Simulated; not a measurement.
# Ba3In: a trial structure relaxed, part 3 of 4

Where does Ba3In go from the start given, AlF3 type (R-3c, No. 167)?

DFT PBE, scalar-relativistic, plane waves, PAW. Earlier steps stand in the parts before.

## Step 4: The relaxation

input.yaml

```yaml
crystal:
  lattice:
    - [4.281840328, 2.472121666, 7.7939924928]
    - [-4.281840328, 2.472121666, 7.7939924928]
    - [0.0, -4.944243332, 7.7939924928]
  atoms:
    - { symbol: Ba, position: [0.5741238876, 0.9258761124, 0.25] }
    - { symbol: Ba, position: [0.25, 0.5741238876, 0.9258761124] }
    - { symbol: Ba, position: [0.9258761124, 0.25, 0.5741238876] }
    - { symbol: Ba, position: [0.4258761124, 0.0741238876, 0.75] }
    - { symbol: Ba, position: [0.75, 0.4258761124, 0.0741238876] }
    - { symbol: Ba, position: [0.0741238876, 0.75, 0.4258761124] }
    - { symbol: In, position: [0.0, 0.0, 0.0] }
    - { symbol: In, position: [0.5, 0.5, 0.5] }
basis:
  ecutwfc: 420
kpoints:
  mp_grid: { grid: [6, 6, 6] }
hamiltonian:
  xc: pbe
scf:
  occupations: { method: gaussian, width: 0.1 }
output:
  forces: true
  stress: true
  eigenvalues: true
  write_density: true
  write_potential: true
  elf: true
  volumetric_format: npy
relax:
  adjacent_minimum: "off"
  f_tol: 0.01
  max_steps: 80
  cell: { stress_tol: 0.05 }
```

On the command line:

```sh
$ dft run input.yaml --threads 1 --pin off --max-ram 2560MiB --backend cpu --events-out ev --progress --plain --runs-dir out
```

Output:

```text
Warning: RAYON_NUM_THREADS=1 ignored (pool sized by the plan → 1); use --threads N
Engine: dft, x86_64-unknown-linux-gnu
Pseudopotentials: kind: paw
Pseudopotential: Ba, paw, valence charge 10, recommended cutoff 420 eV (normal), Ba.paw
Pseudopotential: In, paw, valence charge 13, recommended cutoff 420 eV (normal), In.paw
Functional definition: PBE
  parameter kappa = 0.804
  parameter beta = 0.06672455060314922
  exchange = pbe_x(kappa = kappa, mu = beta*pi^2/3)
  correlation = pbe_c(beta = beta)
Crystal: 8 atoms, lattice volume = 495.007 Å³
Basis set: ecut = 420 eV, 9741 PW (Γ), exchange–correlation on 128×128×128 points (8 copies of the dense FFT grid, shifted against one another)
Bands: 52, of which v1, the nominal top of the filled ones, is band 43 counted from 1 (42 counted from 0)
Symmetry: 12 space group operations
Space group: R-3c (ITA 167), of the structure as read, at distance tolerance 7.9e-5 Å
k-points: 32 of 216
Non-local potential: Ba, projectors of the file, l = 0: 3, l = 1: 2, l = 2: 2, l = 3: 2
Non-local potential: In, projectors of the file, l = 0: 2, l = 1: 2, l = 2: 2, l = 3: 2
PAW form: soft (Blöchl's): semilocal exchange-correlation on the pseudo side does not see the compensation charge
PAW one-centre angular grid: Ba, 194 points (default); XC on 64 Gauss nodes
PAW one-centre angular grid: In, 590 points (default); XC on 64 Gauss nodes
Initial density: superposition of atomic densities (neutral atoms: chi_scale 0, normalization atom), corrected by the library's trained network
Initial wavefunctions: pseudopotential atomic-orbital guess
Functional: x = pbe(κ = 0.804, μ = 0.2195149727645171), c = pbe(β = 0.06672455060314922)
SCF iter   1: F=—  HF=-46893.629040 eV  |F-HF|=—  |Δ(HF+E_count)|=         —  Δρ=1.64e-3  dr2=3.49e-2  ethr=1.77e-3  ⟨swp⟩=11.7  Hψ=8259  notcnv=0
preconditioner: auto → Kerker (q_TF=auto, 2.038 Å⁻¹)  [metal: Δε(μ)=0.006 eV  Ē_g=2.273 eV  σ=0.100 eV  W_gap=0.03  n_scr=64 (ndim 8)  ℏωp=7.1 eV  f_vac=0.000  D(μ)=14.42/eV (n_scr^D=100)]
SCF iter   2: F=—  HF=-46893.628584 eV  |F-HF|=—  |Δ(HF+E_count)|=   4.57e-4  Δρ=1.22e-3  dr2=2.01e-2  ethr=4.06e-5  ⟨swp⟩=1.9  Hψ=2870  notcnv=0  defer=6
SCF iter   3: F=—  HF=-46893.628374 eV  |F-HF|=—  |Δ(HF+E_count)|=   2.10e-4  Δρ=6.88e-4  dr2=4.25e-3  ethr=2.34e-5  ⟨swp⟩=2.4  Hψ=2747  notcnv=0  defer=7
SCF iter   4: F=—  HF=-46893.627990 eV  |F-HF|=—  |Δ(HF+E_count)|=   3.83e-4  Δρ=3.66e-4  dr2=7.09e-4  ethr=4.94e-6  ⟨swp⟩=2.5  Hψ=2145  notcnv=0  defer=6
SCF iter   5: F=—  HF=-46893.627870 eV  |F-HF|=—  |Δ(HF+E_count)|=   1.20e-4  Δρ=7.02e-5  dr2=4.58e-5  ethr=8.25e-7  ⟨swp⟩=2.0  Hψ=2815  notcnv=0  defer=6
SCF iter   6: F=—  HF=-46893.628080 eV  |F-HF|=—  |Δ(HF+E_count)|=   2.09e-4  Δρ=2.35e-5  dr2=3.85e-6  ethr=5.33e-8  ⟨swp⟩=2.1  Hψ=2043  notcnv=0  defer=6
SCF iter   7: F=—  HF=-46893.628080 eV  |F-HF|=—  |Δ(HF+E_count)|=   5.95e-7  Δρ=7.19e-6  dr2=3.98e-7  ethr=4.48e-9  ⟨swp⟩=2.0  Hψ=2834  notcnv=0  defer=6
SCF iter   8: F=-46893.628080 eV  HF=-46893.628080 eV  |F-HF|=9.76e-9  |Δ(HF+E_count)|=   3.54e-9  Δρ=1.97e-6  dr2=3.35e-8  ethr=1.16e-10  ⟨swp⟩=18.3  Hψ=14691  notcnv=0
SCF 1 converged in 8 iterations: F = -46893.628080 eV  dr2 = 3.35e-8
relax step   1: F+E_penalty+E_count = -46893.62808011 eV  Δ(F+E_penalty+E_count) = +0.000e0 eV  max|allowed force component| = 1.357e-3 eV/Å  Δτ_max = 0.0000 Å  P = -0.114 GPa  Ω = 495.007 Å³  (8 SCF iters, dr2 threshold 1.00e-7 eV, accepted)
Crystal: 8 atoms, lattice volume = 490.311 Å³
Basis set: ecut = 420 eV, 9621 PW (Γ), exchange–correlation on 128×128×128 points (8 copies of the dense FFT grid, shifted against one another)
Initial density: handed on by an earlier stage of this run
Initial wavefunctions: those handed on with the density
iter 1 solved again at ethr=1.08e-5 eV; its pass at ethr=3.10e-3 eV (dr2=9.32e-3 eV) is discarded
SCF iter   1: F=—  HF=-46893.632951 eV  |F-HF|=—  |Δ(HF+E_count)|=         —  Δρ=6.12e-4  dr2=1.02e-2  ethr=1.08e-5  ⟨swp⟩=2.8  Hψ=8102  notcnv=0
preconditioner: auto → Kerker (q_TF=auto, 2.041 Å⁻¹)  [metal: Δε(μ)=0.009 eV  Ē_g=11.679 eV  σ=0.100 eV  W_gap=0.05  n_scr=64 (ndim 8)  ℏωp=14.4 eV  f_vac=0.000  D(μ)=14.61/eV (n_scr^D=118)]
SCF iter   2: F=—  HF=-46893.631732 eV  |F-HF|=—  |Δ(HF+E_count)|=   1.22e-3  Δρ=3.16e-4  dr2=2.17e-3  ethr=1.08e-5  ⟨swp⟩=1.3  Hψ=1676  notcnv=0
SCF iter   3: F=—  HF=-46893.631491 eV  |F-HF|=—  |Δ(HF+E_count)|=   2.40e-4  Δρ=7.87e-5  dr2=6.39e-5  ethr=2.53e-6  ⟨swp⟩=2.0  Hψ=1903  notcnv=0
SCF iter   4: F=—  HF=-46893.631706 eV  |F-HF|=—  |Δ(HF+E_count)|=   2.14e-4  Δρ=3.87e-5  dr2=1.04e-5  ethr=7.43e-8  ⟨swp⟩=2.3  Hψ=2658  notcnv=0
SCF iter   5: F=—  HF=-46893.631707 eV  |F-HF|=—  |Δ(HF+E_count)|=   8.43e-7  Δρ=9.18e-6  dr2=1.05e-6  ethr=1.21e-8  ⟨swp⟩=2.0  Hψ=2877  notcnv=0
SCF iter   6: F=—  HF=-46893.631707 eV  |F-HF|=—  |Δ(HF+E_count)|=   1.55e-7  Δρ=2.93e-6  dr2=1.80e-7  ethr=1.22e-9  ⟨swp⟩=2.2  Hψ=2898  notcnv=0
SCF iter   7: F=-46893.631707 eV  HF=-46893.631707 eV  |F-HF|=8.44e-10  |Δ(HF+E_count)|=   4.60e-9  Δρ=7.32e-7  dr2=7.43e-9  ethr=8.07e-11  ⟨swp⟩=14.4  Hψ=13502  notcnv=0
SCF 2 converged in 7 iterations: F = -46893.631707 eV  dr2 = 7.43e-9
relax step   2: F+E_penalty+E_count = -46893.63170665 eV  Δ(F+E_penalty+E_count) = -3.627e-3 eV  max|allowed force component| = 1.655e-2 eV/Å  Δτ_max = 0.0196 Å  P = -0.055 GPa  Ω = 490.311 Å³  energy of the carried Pulay correction = +1.432e-4 eV  (7 SCF iters, dr2 threshold 6.94e-8 eV, accepted)
Crystal: 8 atoms, lattice volume = 487.443 Å³
Basis set: ecut = 420 eV, 9537 PW (Γ), exchange–correlation on 128×128×128 points (8 copies of the dense FFT grid, shifted against one another)
iter 1 solved again at ethr=1.49e-6 eV; its pass at ethr=3.10e-3 eV (dr2=1.28e-3 eV) is discarded
SCF iter   1: F=—  HF=-46893.633614 eV  |F-HF|=—  |Δ(HF+E_count)|=         —  Δρ=2.57e-4  dr2=1.01e-3  ethr=1.49e-6  ⟨swp⟩=4.0  Hψ=9553  notcnv=0
preconditioner: auto → Kerker (q_TF=auto, 2.043 Å⁻¹)  [metal: Δε(μ)=0.011 eV  Ē_g=11.694 eV  σ=0.100 eV  W_gap=0.06  n_scr=64 (ndim 8)  ℏωp=14.5 eV  f_vac=0.000  D(μ)=14.19/eV (n_scr^D=100)]
SCF iter   2: F=—  HF=-46893.633500 eV  |F-HF|=—  |Δ(HF+E_count)|=   1.15e-4  Δρ=1.52e-4  dr2=3.83e-4  ethr=1.18e-6  ⟨swp⟩=1.0  Hψ=1664  notcnv=0
SCF iter   3: F=—  HF=-46893.633457 eV  |F-HF|=—  |Δ(HF+E_count)|=   4.32e-5  Δρ=2.56e-5  dr2=6.94e-6  ethr=4.45e-7  ⟨swp⟩=2.0  Hψ=1889  notcnv=0
SCF iter   4: F=—  HF=-46893.633658 eV  |F-HF|=—  |Δ(HF+E_count)|=   2.01e-4  Δρ=1.44e-5  dr2=2.08e-6  ethr=8.07e-9  ⟨swp⟩=2.1  Hψ=2935  notcnv=0
SCF iter   5: F=—  HF=-46893.633658 eV  |F-HF|=—  |Δ(HF+E_count)|=   3.33e-7  Δρ=4.23e-6  dr2=1.57e-7  ethr=2.42e-9  ⟨swp⟩=3.0  Hψ=3159  notcnv=0
SCF iter   6: F=—  HF=-46893.633658 eV  |F-HF|=—  |Δ(HF+E_count)|=   8.96e-9  Δρ=1.12e-6  dr2=2.38e-8  ethr=2.47e-11  ⟨swp⟩=13.9  Hψ=13478  notcnv=0
SCF iter   7: F=-46893.633658 eV  HF=-46893.633658 eV  |F-HF|=1.75e-10  |Δ(HF+E_count)|=  6.91e-10  Δρ=2.75e-7  dr2=1.29e-9  ethr=2.47e-11  ⟨swp⟩=9.6  Hψ=10524  notcnv=0
SCF 3 converged in 7 iterations: F = -46893.633658 eV  dr2 = 1.29e-9
relax step   3: F+E_penalty+E_count = -46893.63365793 eV  Δ(F+E_penalty+E_count) = -1.951e-3 eV  max|allowed force component| = 1.540e-3 eV/Å  Δτ_max = 0.0048 Å  P = +0.038 GPa  Ω = 487.443 Å³  energy of the carried Pulay correction = +2.312e-4 eV  (7 SCF iters, dr2 threshold 2.13e-8 eV, accepted)
[... 10 lines left out ...]
relax step   4: F+E_penalty+E_count = -46893.63517052 eV  Δ(F+E_penalty+E_count) = -1.513e-3 eV  max|allowed force component| = 5.983e-4 eV/Å  Δτ_max = 0.0032 Å  P = +0.055 GPa  Ω = 487.386 Å³  energy of the carried Pulay correction = +2.326e-4 eV  (6 SCF iters, dr2 threshold 2.49e-8 eV, accepted)
[... 12 lines left out ...]
relax step   5: F+E_penalty+E_count = -46893.63871739 eV  Δ(F+E_penalty+E_count) = -3.547e-3 eV  max|allowed force component| = 4.327e-3 eV/Å  Δτ_max = 0.0164 Å  P = +0.035 GPa  Ω = 490.456 Å³  energy of the carried Pulay correction = +1.369e-4 eV  (8 SCF iters, dr2 threshold 2.65e-8 eV, accepted)
[... 14 lines left out ...]
relax step   6: F+E_penalty+E_count = -46893.63896350 eV  Δ(F+E_penalty+E_count) = -2.461e-4 eV  max|allowed force component| = 8.252e-4 eV/Å  Δτ_max = 0.0030 Å  P = +0.006 GPa  Ω = 491.896 Å³  energy of the carried Pulay correction = +9.240e-5 eV  (9 SCF iters, accepted)
Initial wavefunctions: pseudopotential atomic-orbital guess (no wavefunctions were taken with the density)
iter 1 solved again at ethr=1.62e-6 eV; its pass at ethr=3.10e-3 eV (dr2=1.39e-3 eV) is discarded
SCF iter   1: F=—  HF=-46893.638720 eV  |F-HF|=—  |Δ(HF+E_count)|=         —  Δρ=2.29e-5  dr2=3.88e-7  ethr=1.62e-6  ⟨swp⟩=5.3  Hψ=13732  notcnv=0
eigensolver tolerance schedule: the retry pair's looser diagonalisation over-reported the residual by 3587.35 of it (diagonalisation noise at an unbounded share of the residual, at the tolerance the schedule requests for it); recorded, not acted on — ethr = c·dr2/N_el stays at c = 1.0e-1
preconditioner: auto → Kerker (q_TF=auto, 2.040 Å⁻¹)  [metal: Δε(μ)=0.011 eV  Ē_g=2.262 eV  σ=0.100 eV  W_gap=0.06  n_scr=70 (ndim 8)  ℏωp=7.1 eV  f_vac=0.000  D(μ)=13.78/eV (n_scr^D=94)]
SCF iter   2: F=—  HF=-46893.638822 eV  |F-HF|=—  |Δ(HF+E_count)|=   1.03e-4  Δρ=1.20e-5  dr2=1.06e-7  ethr=4.51e-10  ⟨swp⟩=3.2  Hψ=3395  notcnv=0
SCF iter   3: F=—  HF=-46893.638823 eV  |F-HF|=—  |Δ(HF+E_count)|=   5.53e-7  Δρ=1.17e-6  dr2=2.49e-9  ethr=1.24e-10  ⟨swp⟩=2.3  Hψ=3029  notcnv=0
SCF iter   4: F=—  HF=-46893.638823 eV  |F-HF|=—  |Δ(HF+E_count)|=   1.38e-9  Δρ=2.21e-7  dr2=2.76e-10  ethr=2.90e-12  ⟨swp⟩=2.2  Hψ=2939  notcnv=0
SCF iter   5: F=-46893.638823 eV  HF=-46893.638823 eV  |F-HF|=7.28e-12  |Δ(HF+E_count)|=  2.91e-11  Δρ=7.14e-8  dr2=2.12e-11  ethr=1.00e-12  ⟨swp⟩=8.7  Hψ=9267  notcnv=0
SCF 7 converged in 5 iterations: F = -46893.638823 eV  dr2 = 2.12e-11
relax step   7: F+E_penalty+E_count = -46893.63882305 eV  Δ(F+E_penalty+E_count) = +1.405e-4 eV  max|allowed force component| = 8.282e-4 eV/Å  Δτ_max = 0.0000 Å  P = +0.006 GPa  Ω = 491.896 Å³  stress off target by 6.67e-3 GPa  SCF on the basis re-selected at this cell (its energy is not comparable with the rows above)  (5 SCF iters)
basis re-selected at this cell: Δ(F+E_penalty+E_count) = +1.405e-4 eV, ΔP = -0.000 GPa vs the last step (what re-selecting the basis moved, of the pressure what is left beyond the Pulay correction that the steps carried, after the strain that the cell walked since its last selection, with what the two solves' SCF thresholds leave and, on support functions, any second-order correction that the steps lacked; it is no measure of the basis error at this ecutwfc). This SCF's stress stands 6.67e-3 GPa from its target on what of the cell is left free (relax.cell.stress_tol is 5.00e-2 GPa) and its largest allowed force component is 8.28e-4 eV/Å (relax.f_tol is 1.00e-2 eV/Å): within both
SCF converged after 5 iterations
Free energy (F): -46893.638823 eV
Harris-Foulkes:  -46893.638823 eV  (|F-HF|=7.28e-12)
Internal energy: -46893.569912 eV  (E = F + TS)
E sigma→0 (E₀):  -46893.604368 eV
Entropy (-TS):   -0.068911 eV (-8.614 meV/atom)
Fermi energy:    5.316182 eV
--- Per-component energies (eV) ---
  E_band       = -714.247023
  E_kinetic    = 1482.554066
  E_local      = -6059.583630  (includes V_loc(G=0)·N_el)
  E_nonlocal   = 1071.506671
  E_hartree    = 2302.381463
  E_xc         = -1431.335714
  E_vxc        = -1001.598430  (∫ρ·V_xc dr)
  E_paw        = -39658.289345  (= ΣΔE_a)
  E_vpaw       = -811.888686  (= ΣTr[D̂ρ^β])
  E_aug_tail   = 0.000041  (compensation charges beyond the density's cutoff)
  E_ewald      = -4600.803465
  E_smearing   = -0.068911  (= −TS)
  E_closure    = 0.000000  (closes the sum)
  Σ components = -46893.638823   (vs F -46893.638823, Δ=0.00e0)
--- Forces (eV/Å), atoms counted from 1 ---
  atom   1  Ba    -0.00082823    -0.00000000    -0.00000000
  atom   2  Ba     0.00041411    -0.00071727     0.00000000
  atom   3  Ba     0.00041411     0.00071727    -0.00000000
  atom   4  Ba     0.00082823     0.00000000     0.00000000
  atom   5  Ba    -0.00041411     0.00071727    -0.00000000
  atom   6  Ba    -0.00041411    -0.00071727     0.00000000
  atom   7  In     0.00000000     0.00000000    -0.00000000
  atom   8  In    -0.00000000     0.00000000    -0.00000000
  max |Σ_I F_I| component: 1.84e-18 eV/Å
--- Stress (GPa, compression-positive) ---
        0.006665      -0.000000       0.000000
       -0.000000       0.006665      -0.000000
        0.000000      -0.000000       0.004757
  P = ⅓ Tr σ = 0.0060 GPa (0.060 kbar)
--- Band table (eV; the first three rows and the last of 32) ---
  k-point 0: bands = ["-23.6881", "-23.6770", "-23.6719", "-23.6719", "-23.6712", "-23.6712", "-9.1198", "-9.1198", "-9.0324", "-9.0297", "-9.0297", "-8.9354", "-8.9262", "-8.9204", "-8.9204", "-8.9019", "-8.9011", "-8.9011", "-8.8850", "-8.8629", "-8.8629", "-8.7802", "-8.7802", "-8.7734", "-8.7651", "-8.7647", "-8.7647", "-8.7527", "-8.7527", "-8.7422", "-8.6492", "-8.6492", "-8.4402", "-8.4402", "0.0656", "0.7908", "3.8186", "3.8559", "4.3016", "4.3016", "5.1298", "5.1429", "5.1429", "5.4252", "5.4533", "5.4533", "5.6732", "5.7344", "6.0741", "6.0741", "6.6396", "6.6396"]
  k-point 1: bands = ["-23.6870", "-23.6766", "-23.6728", "-23.6722", "-23.6714", "-23.6712", "-9.1120", "-9.1101", "-9.0412", "-9.0273", "-9.0246", "-8.9556", "-8.9493", "-8.9388", "-8.9182", "-8.9116", "-8.8834", "-8.8739", "-8.8719", "-8.8651", "-8.8524", "-8.8038", "-8.7977", "-8.7900", "-8.7682", "-8.7673", "-8.7566", "-8.7441", "-8.7383", "-8.7325", "-8.6418", "-8.6276", "-8.4520", "-8.4498", "0.1205", "0.7432", "3.7392", "3.9283", "4.2998", "4.5035", "4.8606", "4.9354", "5.1729", "5.3366", "5.5145", "5.6274", "5.6565", "5.7638", "6.0805", "6.2053", "6.3947", "6.6657"]
  k-point 2: bands = ["-23.6838", "-23.6763", "-23.6745", "-23.6727", "-23.6721", "-23.6719", "-9.0904", "-9.0885", "-9.0547", "-9.0304", "-9.0112", "-8.9858", "-8.9734", "-8.9442", "-8.9122", "-8.9077", "-8.8870", "-8.8710", "-8.8683", "-8.8520", "-8.8489", "-8.8325", "-8.8237", "-8.8072", "-8.7587", "-8.7586", "-8.7516", "-8.7462", "-8.7316", "-8.7270", "-8.6006", "-8.5791", "-8.4834", "-8.4815", "0.2636", "0.6169", "3.6925", "4.1473", "4.2336", "4.5253", "4.5392", "4.9033", "5.2966", "5.3843", "5.4598", "5.5629", "5.6994", "5.7517", "6.0936", "6.1302", "6.3865", "6.5122"]
  k-point 31: bands = ["-23.6826", "-23.6826", "-23.6715", "-23.6715", "-23.6715", "-23.6715", "-9.0655", "-9.0655", "-9.0655", "-9.0655", "-8.9658", "-8.9658", "-8.9414", "-8.9414", "-8.9414", "-8.9414", "-8.9230", "-8.9230", "-8.8426", "-8.8426", "-8.8316", "-8.8316", "-8.8316", "-8.8316", "-8.7514", "-8.7514", "-8.7391", "-8.7391", "-8.7391", "-8.7391", "-8.5335", "-8.5335", "-8.5335", "-8.5335", "0.4215", "0.4215", "3.8233", "3.8233", "4.6330", "4.6330", "4.6330", "4.6330", "5.4712", "5.4712", "5.5959", "5.5959", "5.8345", "5.8345", "5.8345", "5.8345", "6.2937", "6.2937"]
--- Relaxed structure (6 steps of the walk, 6 accepted, 1 SCFs on fresh bases) ---
  F+E_penalty+E_count = -46893.63882305 eV   max|allowed force component| = 8.282e-4 eV/Å   (the final SCF, on the basis selected at the relaxed cell)
  cell:  # Å, volume = 491.8961 Å³
    - [4.180625974904532, 2.4136855319922734, 8.124565973296042]
    - [-4.180625974904532, 2.4136855319922734, 8.124565973296042]
    - [-1.2229587726286697e-33, -4.827371063984548, 8.124565973296042]
  atoms:
    - { symbol: Ba, position: [0.575027984838624, 0.924972015161376, 0.25] }
    - { symbol: Ba, position: [0.2500000000000001, 0.575027984838624, 0.9249720151613758] }
    - { symbol: Ba, position: [0.924972015161376, 0.25, 0.575027984838624] }
    - { symbol: Ba, position: [0.42497201516137584, 0.0750279848386241, 0.75] }
    - { symbol: Ba, position: [0.7499999999999999, 0.4249720151613759, 0.07502798483862422] }
    - { symbol: Ba, position: [0.0750279848386241, 0.75, 0.424972015161376] }
    - { symbol: In, position: [1.1861343336417705e-19, -1.6610263261341453e-21, -1.169524070380429e-19] }
    - { symbol: In, position: [0.49999999999999994, 0.49999999999999994, 0.5] }
```

It took 4.9 min on 1 thread of Intel Xeon 6975P-C (Granite Rapids), shared host; peak memory 1.1 GiB.

Relaxation path:

```
step  energy from step 1 (eV/cell)  largest force component (eV/Å)  pressure (GPa)  volume (Å³)
   1                        0.0000                          0.0014           -0.11       495.01
   2                       -0.0036                          0.0166           -0.05       490.31
   3                       -0.0056                          0.0015            0.04       487.44
   4                       -0.0071                          0.0006            0.05       487.39
   5                       -0.0106                          0.0043            0.04       490.46
   6                       -0.0109                          0.0008            0.01       491.90
   7                       -0.0107                          0.0008            0.01       491.90
```

Step 1 is the start. Step 7 repeats the geometry before it on a plane-wave basis chosen anew for that cell, so its energy need not be comparable with the rows above.

Lengths and angles in the start's conventional setting:

|  | before | after | change |
| --- | --- | --- | --- |
| a (Å) | 8.564 | 8.361 | -2.4 % |
| b (Å) | 8.564 | 8.361 | -2.4 % |
| c (Å) | 23.382 | 24.374 | +4.2 % |
| volume (Å³/atom) | 61.88 | 61.49 | -0.6 % |
| shortest distance (Å) | 3.489 | 3.477 | -0.3 % |
| space group (0.01 Å) | R-3c | R-3c | same |

The run keeps the 12 symmetry operations of the start, so it could not have lowered the symmetry.

Axes a, b and c in the maps are those of this run's conventional cell (a, b, c = 8.361, 8.361, 24.374 Å).

Density in a lattice plane of the grid's cell (edges 8.36 and 24.37 Å, at 0.000 of the third edge), which holds Ba and In.

Ten even steps from ' ' (0.02 e/Å³) to '@' (12.94 e/Å³):
```
                
                
                
                
                
                
                
                
                
@@              
                
                
                
                
                
                
                
                
                
@@              
```
Columns run along the first of these edges and rows up along the second, over one cell in 8 and 20 even steps from the bottom left corner. Atoms in the plane (fractional): Ba at (0.33, 0.25), Ba at (0.33, 0.92), Ba at (0.34, 0.58), Ba at (0.67, 0.75), Ba at (0.67, 0.08), Ba at (0.66, 0.42), In at (0.00, 0.00), In at (1.00, 0.50).

ELF in the same plane.

Ten even steps from ' ' (0.00) to '@' (0.87):
```
----%%@@..::++++
++  @@**--::..--
++::  ..::--::==
##==--==..**++..
**::..::::--##..
##==--==..**++..
++::  ..::--::==
++  @@**--::..--
----%%@@..::++++
  --==  ..  ==--
--++++::..@@%%--
++--..::--**@@  
++==::--::..  ::
##..++**..==--==
**..##--::::..::
##..++**..==--==
++==::--::..  ::
++--..::--**@@  
--++++::..@@%%--
  --==  ..  ==--
```
Columns run along the first of these edges and rows up along the second, over one cell in 8 and 20 even steps from the bottom left corner. Atoms in the plane (fractional): Ba at (0.33, 0.25), Ba at (0.33, 0.92), Ba at (0.34, 0.58), Ba at (0.67, 0.75), Ba at (0.67, 0.08), Ba at (0.66, 0.42), In at (0.00, 0.00), In at (1.00, 0.50).

Both are smooth fields of the valence electrons: close to the nuclei they are not physical.

The highest ELF values outside the cores: 0.62 between the atoms, 3.0 Å from Ba.

(Part 3 of 4 ends here.)
